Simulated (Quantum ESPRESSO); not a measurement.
# MoSe (P3m1) in Quantum ESPRESSO: convergence with SCF threshold

Aim: find how far SCF threshold must go before the results for MoSe settle, at PBE. This setting moves, with any that are tied to it; all else stays.

Program: Quantum ESPRESSO 7.5. These are calculated values, not measurements. Logs are shortened: lines on timing, memory, paths and dates and some standing lists are left out, and cuts for length are marked.

## 1. The structure

The structure is trigonal, space group P3m1 (No. 156). The conventional cell has a = 3.471 Å, b = 3.471 Å, c = 4.373 Å, α = 90.00°, β = 90.00°, γ = 120.00°. Around Mo (site symmetry 3m) lie 3 Se at 2.04 Å. Se (site symmetry 3m) has 3 Mo at 2.04 Å as nearest neighbours.

The cell was built by a generator and needn't be a form met in nature.

## 2. With SCF threshold 0.001 Ry

pw.in

```
&CONTROL
  calculation = 'scf'
  prefix = 'pwscf'
  outdir = './tmp'
  pseudo_dir = './pseudo'
  tprnfor = .true.
  tstress = .true.
  disk_io = 'nowf'
/
&SYSTEM
  ibrav = 0
  nat = 2
  ntyp = 2
  ecutwfc = 86
  nbnd = 22
  occupations = 'smearing'
  smearing = 'gaussian'
  degauss = 0.00999582
/
&ELECTRONS
  conv_thr = 0.001
  electron_maxstep = 120
  mixing_beta = 0.5
/
ATOMIC_SPECIES
Mo    95.9500 Mo.upf
Se    78.9710 Se.upf
CELL_PARAMETERS angstrom
   3.4706685900    0.0000000000    0.0000000000
  -1.7353343000    3.0056871700    0.0000000000
   0.0000000000    0.0000000000    4.3727953400
ATOMIC_POSITIONS crystal
Mo     0.6666666700    0.3333333300    0.0254445500
Se     0.3333333300    0.6666666700    0.1184304700
K_POINTS automatic
9 9 6 0 0 0
```

Potentials or basis: PseudoDojo 0.5 SR PBE standard.

Run with:

```sh
$ OMP_NUM_THREADS=1 pw.x -in pw.in > pw.out
```

Run time: 42 s. Hardware: 1 thread of Arm Neoverse V1, shared host; peak memory 0.14 GiB.

Results:

| Quantity | Value |
| --- | --- |
| Free energy | -5204.8239 eV |
| Pressure | 71.2 GPa |
| Largest force | 6.108 eV/Å |
| Band gap on the k mesh | none (metal or under the smearing width) |

## 3. With SCF threshold 0.0001 Ry

pw.in: that of step 2 with these lines changed.

```diff
@@ -20,3 +20,3 @@
 &ELECTRONS
-  conv_thr = 0.001
+  conv_thr = 0.0001
   electron_maxstep = 120
```

Potentials or basis: PseudoDojo 0.5 SR PBE standard.

Run with:

```sh
$ OMP_NUM_THREADS=1 pw.x -in pw.in > pw.out
```

Wall time 48 s (1 thread of Arm Neoverse V1, shared host); peak memory 0.14 GiB.

What came out:

| Quantity | Value |
| --- | --- |
| Free energy | -5204.8281 eV |
| Pressure | 70.0 GPa |
| Largest force | 6.194 eV/Å |
| Band gap on the k mesh | none (metal or under the smearing width) |

## 4. With SCF threshold 1e-05 Ry

pw.in: that of step 3 with these lines changed.

```diff
@@ -20,3 +20,3 @@
 &ELECTRONS
-  conv_thr = 0.0001
+  conv_thr = 1d-05
   electron_maxstep = 120
```

Run with:

```sh
$ OMP_NUM_THREADS=1 pw.x -in pw.in > pw.out
```

Run time: 56 s. Hardware: 1 thread of Arm Neoverse V1, shared host; peak memory 0.14 GiB.

Results:

- Free energy: -5204.8282 eV
- Pressure: 69.9 GPa
- Largest force: 6.183 eV/Å
- Band gap on the k mesh: none (metal or under the smearing width)

## 5. With SCF threshold 1e-06 Ry

pw.in: that of step 4 with these lines changed.

```diff
@@ -20,3 +20,3 @@
 &ELECTRONS
-  conv_thr = 1d-05
+  conv_thr = 1d-06
   electron_maxstep = 120
```

Run with:

```sh
$ OMP_NUM_THREADS=1 pw.x -in pw.in > pw.out
```

Run time: 62 s. Hardware: 1 thread of Arm Neoverse V1, shared host; peak memory 0.14 GiB.

Results:

| Property | Result |
| --- | --- |
| Free energy | -5204.8282 eV |
| Pressure | 69.9 GPa |
| Largest force | 6.178 eV/Å |
| Band gap on the k mesh | none (metal or under the smearing width) |

## 6. With SCF threshold 1e-07 Ry

pw.in: that of step 5 with these lines changed.

```diff
@@ -20,3 +20,3 @@
 &ELECTRONS
-  conv_thr = 1d-06
+  conv_thr = 1d-07
   electron_maxstep = 120
```

Potentials or basis: PseudoDojo 0.5 SR PBE standard.

Run with:

```sh
$ OMP_NUM_THREADS=1 pw.x -in pw.in > pw.out
```

Run time: 69 s. Hardware: 1 thread of Arm Neoverse V1, shared host; peak memory 0.14 GiB.

It converged, with:

```
Free energy            : -5204.8282 eV
Pressure               : 69.9 GPa
Largest force          : 6.183 eV/Å
Band gap on the k mesh : none (metal or under the smearing width)
```

## 7. With SCF threshold 1e-08 Ry

pw.in: that of step 6 with these lines changed.

```diff
@@ -20,3 +20,3 @@
 &ELECTRONS
-  conv_thr = 1d-07
+  conv_thr = 1d-08
   electron_maxstep = 120
```

Run with:

```sh
$ OMP_NUM_THREADS=1 pw.x -in pw.in > pw.out
```

It took 76 s on 1 thread of Arm Neoverse V1, shared host; peak memory 0.14 GiB.

The run converged. Its results:

```
Free energy            : -5204.8282 eV
Pressure               : 69.9 GPa
Largest force          : 6.184 eV/Å
Band gap on the k mesh : none (metal or under the smearing width)
```

## 8. With SCF threshold 1e-10 Ry

pw.in: that of step 7 with these lines changed.

```diff
@@ -20,3 +20,3 @@
 &ELECTRONS
-  conv_thr = 1d-08
+  conv_thr = 1d-10
   electron_maxstep = 120
```

Run with:

```sh
$ OMP_NUM_THREADS=1 pw.x -in pw.in > pw.out
```

It took 84 s on 1 thread of Arm Neoverse V1, shared host; peak memory 0.14 GiB.

The run converged. Its results:

| Property | Result |
| --- | --- |
| Free energy | -5204.8282 eV |
| Pressure | 69.9 GPa |
| Largest force | 6.183 eV/Å |
| Band gap on the k mesh | none (metal or under the smearing width) |

## 9. With SCF threshold 1e-12 Ry

pw.in: that of step 8 with these lines changed.

```diff
@@ -20,3 +20,3 @@
 &ELECTRONS
-  conv_thr = 1d-10
+  conv_thr = 1d-12
   electron_maxstep = 120
```

Potentials or basis: PseudoDojo 0.5 SR PBE standard.

Run with:

```sh
$ OMP_NUM_THREADS=1 pw.x -in pw.in > pw.out
```

pw.out:

```text
This program is part of the open-source Quantum ESPRESSO suite
     for quantum simulation of materials; please cite
[... 9 lines left out ...]
     --------------------
     sticks:   dense  smooth     PW     G-vecs:    dense   smooth      PW
     Sum        1027    1027    301                33199    33199    5235

     Using Slab Decomposition

     bravais-lattice index     =            0
     lattice parameter (alat)  =       6.5586  a.u.
     unit-cell volume          =     307.8312 (a.u.)^3
     number of atoms/cell      =            2
     number of atomic types    =            2
     number of electrons       =        30.00
     number of Kohn-Sham states=           22
     kinetic-energy cutoff     =      86.0000  Ry
     charge density cutoff     =     344.0000  Ry
     scf convergence threshold =      1.0E-12
     mixing beta               =       0.5000
     number of iterations used =            8  plain     mixing
     Exchange-correlation= PBE
                           (   1   4   3   4   0   0   0)

     celldm(1)=   6.558613  celldm(2)=   0.000000  celldm(3)=   0.000000
     celldm(4)=   0.000000  celldm(5)=   0.000000  celldm(6)=   0.000000

     crystal axes: (cart. coord. in units of alat)
               a(1) = (   1.000000   0.000000   0.000000 )
               a(2) = (  -0.500000   0.866025   0.000000 )
               a(3) = (   0.000000   0.000000   1.259929 )

     reciprocal axes: (cart. coord. in units 2 pi/alat)
               b(1) = (  1.000000  0.577350 -0.000000 )
               b(2) = (  0.000000  1.154701  0.000000 )
               b(3) = (  0.000000 -0.000000  0.793696 )

     PseudoPot. # 1 for Mo read from file:
     Mo.upf
     Pseudo is Norm-conserving + core correction, Zval = 14.0
     Generated using ONCVPSP code by D. R. Hamann
     Using radial grid of 1640 points,  6 beta functions with:
                l(1) =   0
                l(2) =   0
                l(3) =   1
                l(4) =   1
                l(5) =   2
                l(6) =   2

     PseudoPot. # 2 for Se read from file:
     Se.upf
     Pseudo is Norm-conserving + core correction, Zval = 16.0
     Generated using ONCVPSP code by D. R. Hamann
     Using radial grid of 1214 points,  6 beta functions with:
                l(1) =   0
                l(2) =   0
                l(3) =   1
                l(4) =   1
                l(5) =   2
                l(6) =   2

     atomic species   valence    mass     pseudopotential
     Mo               14.00    95.95000     Mo( 1.00)
     Se               16.00    78.97100     Se( 1.00)

      6 Sym. Ops. (no inversion) found

   Cartesian axes

     site n.     atom                  positions (alat units)
         1        Mo     tau(   1) = (   0.5000000   0.2886751   0.0320583  )
         2        Se     tau(   2) = (  -0.0000000   0.5773503   0.1492140  )

     number of k points=    62  Gaussian smearing, width (Ry)=  0.0100
                       cart. coord. in units 2pi/alat
        k(    1) = (   0.0000000   0.0000000   0.0000000), wk =   0.0041152
        k(    2) = (   0.0000000   0.0000000   0.1322826), wk =   0.0082305
        k(    3) = (   0.0000000   0.0000000   0.2645652), wk =   0.0082305
        k(    4) = (   0.0000000   0.0000000  -0.3968478), wk =   0.0041152
        k(    5) = (   0.0000000   0.1283001   0.0000000), wk =   0.0246914
        k(    6) = (   0.0000000   0.1283001   0.1322826), wk =   0.0246914
[... 54 lines left out ...]
        k(   61) = (  -0.2222222  -0.5132002   0.1322826), wk =   0.0493827
        k(   62) = (  -0.2222222  -0.5132002   0.2645652), wk =   0.0493827

     Dense  grid:    33199 G-vectors     FFT dimensions: (  40,  40,  50)

     Initial potential from superposition of free atoms

     starting charge      29.9985, renormalised to      30.0000
     Starting wfcs are   19 randomized atomic wfcs +    3 random wfcs

     Self-consistent Calculation

     iteration #  1     ecut=    86.00 Ry     beta= 0.50
     Davidson diagonalization with overlap
     ethr =  1.00E-02,  avg # of iterations =  6.1

     Threshold (ethr) on eigenvalues was too large:
     Diagonalizing with lowered threshold

     Davidson diagonalization with overlap
     ethr =  3.50E-04,  avg # of iterations =  2.9

     total energy              =    -382.52486127 Ry
     estimated scf accuracy    <       0.11235718 Ry

     iteration #  2     ecut=    86.00 Ry     beta= 0.50
     Davidson diagonalization with overlap
     ethr =  3.75E-04,  avg # of iterations =  2.6

     total energy              =    -382.54610758 Ry
     estimated scf accuracy    <       0.01075857 Ry

     iteration #  3     ecut=    86.00 Ry     beta= 0.50
     Davidson diagonalization with overlap
     ethr =  3.59E-05,  avg # of iterations =  4.6

     total energy              =    -382.54741692 Ry
     estimated scf accuracy    <       0.00207913 Ry
[... 47 lines left out ...]
     total energy              =    -382.54781488 Ry
     estimated scf accuracy    <          4.9E-11 Ry

     iteration # 11     ecut=    86.00 Ry     beta= 0.50
     Davidson diagonalization with overlap
     ethr =  1.62E-13,  avg # of iterations =  3.1

     total energy              =    -382.54781488 Ry
     estimated scf accuracy    <          3.4E-12 Ry

     iteration # 12     ecut=    86.00 Ry     beta= 0.50
     Davidson diagonalization with overlap
     ethr =  1.00E-13,  avg # of iterations =  1.0

     End of self-consistent calculation

          k = 0.0000 0.0000 0.0000 (  4177 PWs)   bands (ev):

   -48.6838 -37.6325 -37.6325 -37.4912 -37.4829 -37.4829 -23.2321 -23.2321
   -22.6466  -3.9244   5.0817   5.0817   6.8733  10.6940  11.5675  11.5675
    15.9938  18.6242  19.7462  19.7462  23.2406  23.2407

          k = 0.0000 0.0000 0.1323 (  4159 PWs)   bands (ev):

   -48.6838 -37.6325 -37.6325 -37.4912 -37.4829 -37.4829 -23.2321 -23.2321
   -22.6480  -3.9050   5.0864   5.0864   6.6651  11.0238  11.5357  11.5357
    16.0805  18.6081  19.7421  19.7421  22.6786  23.2849

          k = 0.0000 0.0000 0.2646 (  4152 PWs)   bands (ev):

   -48.6837 -37.6325 -37.6325 -37.4911 -37.4829 -37.4829 -23.2319 -23.2319
   -22.6507  -3.8655   5.0958   5.0958   6.3067  11.4735  11.4735  11.6856
    16.3328  18.0814  19.7107  19.7107  22.5741  23.4172
[... 343 lines left out ...]
          k =-0.2222-0.5132 0.1323 (  4138 PWs)   bands (ev):

   -48.6660 -37.6176 -37.5772 -37.5108 -37.4844 -37.4829 -23.5996 -23.4082
   -22.6090  -2.3933   5.8074   6.6750   7.5674   9.8216  11.2452  11.3694
    13.6758  15.0805  17.4343  19.6738  20.4593  22.6067

          k =-0.2222-0.5132 0.2646 (  4137 PWs)   bands (ev):

   -48.6659 -37.6176 -37.5772 -37.5107 -37.4844 -37.4829 -23.5992 -23.4080
   -22.6113  -2.3683   5.7916   6.4984   7.5168   9.8317  11.2577  11.8610
    13.9269  14.9749  16.4282  19.3486  21.2426  23.4466

     the Fermi energy is    11.4374 ev

!    total energy              =    -382.54781488 Ry
     estimated scf accuracy    <          2.2E-13 Ry
     smearing contrib. (-TS)   =      -0.00300023 Ry
     internal energy E=F+TS    =    -382.54481465 Ry

     The total energy is F=E-TS. E is the sum of the following terms:
     one-electron contribution =    -258.83531690 Ry
     hartree contribution      =     137.85191039 Ry
     xc contribution           =     -69.70699809 Ry
     ewald contribution        =    -191.85441004 Ry

     convergence has been achieved in  12 iterations

     Forces acting on atoms (cartesian axes, Ry/au):

     atom    1 type  1   force =     0.00000000    0.00000000   -0.24049842
     atom    2 type  2   force =     0.00000000    0.00000000    0.24049842

     Total force =     0.340116     Total SCF correction =     0.000001

     Computing stress (Cartesian axis) and pressure

          total   stress  (Ry/bohr**3)                   (kbar)     P=      698.95
   0.00705983   0.00000000   0.00000000         1038.54        0.00        0.00
   0.00000000   0.00705983   0.00000000            0.00     1038.54        0.00
   0.00000000   0.00000000   0.00013453            0.00        0.00       19.79

=------------------------------------------------------------------------------=
   JOB DONE.
=------------------------------------------------------------------------------=
```

Wall time 95 s (1 thread of Arm Neoverse V1, shared host); peak memory 0.14 GiB.

What came out:

- Free energy: -5204.8282 eV
- Pressure: 69.9 GPa
- Largest force: 6.183 eV/Å
- Band gap on the k mesh: none (metal or under the smearing width)

## 10. The series at a glance

| SCF threshold | energy less the tightest run, at zero smearing (meV/atom) | pressure (GPa) | largest force (eV/Å) | SCF cycles | CPU time (s) | peak memory (GiB) |
| --- | --- | --- | --- | --- | --- | --- |
| 0.001 Ry | 1.99 | 71.18 | 6.108 | 4 | 42 | 0.14 |
| 0.0001 Ry | 0.03 | 70.03 | 6.194 | 5 | 48 | 0.14 |
| 1e-05 Ry | 0.01 | 69.93 | 6.183 | 6 | 56 | 0.14 |
| 1e-06 Ry | 0.00 | 69.94 | 6.178 | 7 | 62 | 0.14 |
| 1e-07 Ry | 0.00 | 69.90 | 6.183 | 8 | 69 | 0.14 |
| 1e-08 Ry | 0.00 | 69.89 | 6.184 | 9 | 76 | 0.14 |
| 1e-10 Ry | 0.00 | 69.90 | 6.183 | 10 | 84 | 0.14 |
| 1e-12 Ry | 0.00 | 69.90 | 6.183 | 12 | 95 | 0.14 |

Against the tightest run, the energy stays within 1 meV/atom from 0.0001 Ry on; the pressure stays within 0.1 GPa from 1e-05 Ry on; the largest force stays within 0.005 eV/Å from 1e-07 Ry on. The tightest run that finished is the yardstick and may itself not be fully converged.

Caveats: the pressure on the cell as given is tens of GPa; this functional lacks dispersion, which binds the layers, so the pressure and a relaxed spacing across them are unreliable; forces of over 1 eV/Å show positions far from the minimum, so gaps and moduli don't describe the material at rest.
